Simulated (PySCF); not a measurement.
**RuS₂⁻: relaxation and vibrations of the doublet**

The task is one start of a wider search on RuS₂⁻: the doublet, built as linear. It is relaxed, tested by its Hessian and followed downhill if it is a saddle.

Computed with PySCF 2.14.0. Level: PBE, basis Ru def2-SVPD with ECP28, S def2-SVPD, scalar-relativistic core potentials, no spin–orbit coupling, density fitting.

## 1. The system as given

3 atoms, charge -1, spin multiplicity 2.

Bond lengths: Ru1–S2 2.080 Å, Ru1–S3 2.080 Å. Angles: S2–Ru1–S3 180.0°.

Coordinates in bohr (charge -1 multiplicity 2):
```
Ru    0.0000    0.0000    0.0000
S     0.0000    0.0000    3.9306
S     0.0000    0.0000   -3.9306
```

## 2. Relaxation: linear start, doublet

One driver script runs all steps and calls PySCF; scf.py shows how it sets up the SCF of each step. The optimiser is the driver's own. Before each start the driver seeks the lowest SCF state from one or more starting densities and follows internal instabilities, so scf.py alone need not reach the same state.

The program finds D∞h symmetry in the start, which this walk keeps. Threshold on the gradient: 0.0003 Eh/bohr, with a further test on the energy change.

The input, scf.py:

```python
from pyscf import gto, scf, dft
mol = gto.M(atom='''
Ru     0.000000     0.000000     0.000000
S      0.000000     0.000000     2.080000
S      0.000000     0.000000    -2.080000''',
    basis={'Ru': 'def2-SVPD', 'S': 'def2-SVPD'},
    ecp={'Ru': 'def2-SVPD'},
    charge=-1, spin=1)
mf = dft.UKS(mol, xc='PBE')
mf.grids.atom_grid = (50, 194)
aux = {'Ru': 'def2-universal-JKFIT', 'S': 'def2-universal-JKFIT'}
mf = mf.density_fit(auxbasis=aux)
mf.kernel()
```

The runs that follow: Hessian and properties; Leaving the saddle point; Vibrations and properties at this point.

**Question.** What will these runs give? Wanted: minimum; geometry; wavenumbers; dipole moment; highest occupied, lowest empty level; polar-tensor charge of Ru1; zero-point energy; ⟨S²⟩.

The runs gave:

| quantity | value |
| --- | --- |
| minimum | doublet, C2v |
| geometry | Ru–S 2.118 Å (×2); S–Ru–S 140.1° |
| wavenumbers (cm⁻¹) | 95 (a1), 458 (a1), 498 (b2) |
| dipole moment (centre of mass) | 0.60 D |
| highest occupied, lowest empty level (either spin) | 0.07, 0.22 eV |
| polar-tensor charge of Ru1 | +0.24 e |
| zero-point energy | 6.3 kJ/mol |
| entropy at 298.15 K | 300.9 J/(mol K) |
| ⟨S²⟩ | 0.763 |

From D∞h at the start the molecule goes to a C2v minimum, after a first stop at a second-order saddle point 10.8 kJ/mol higher, from which it was pushed off along an imaginary mode. The strongest infrared band lies at 498 cm⁻¹ (b2, stretch). Most of the spin sits on Ru1 (Mulliken spin 1.10, against 1 for the whole molecule). Only this shape and spin were tried, so other structures or states may lie lower. A highest occupied level above zero is common for anions with such functionals; it warns that the extra electron is poorly described. One determinant may miss the lowest occupation of an open d or f shell.

Time and hardware: 4 of the runs behind this (PySCF; inputs of 3 atoms) needed 4.8 to 26 s of wall time each, on 4 threads (processor not recorded).
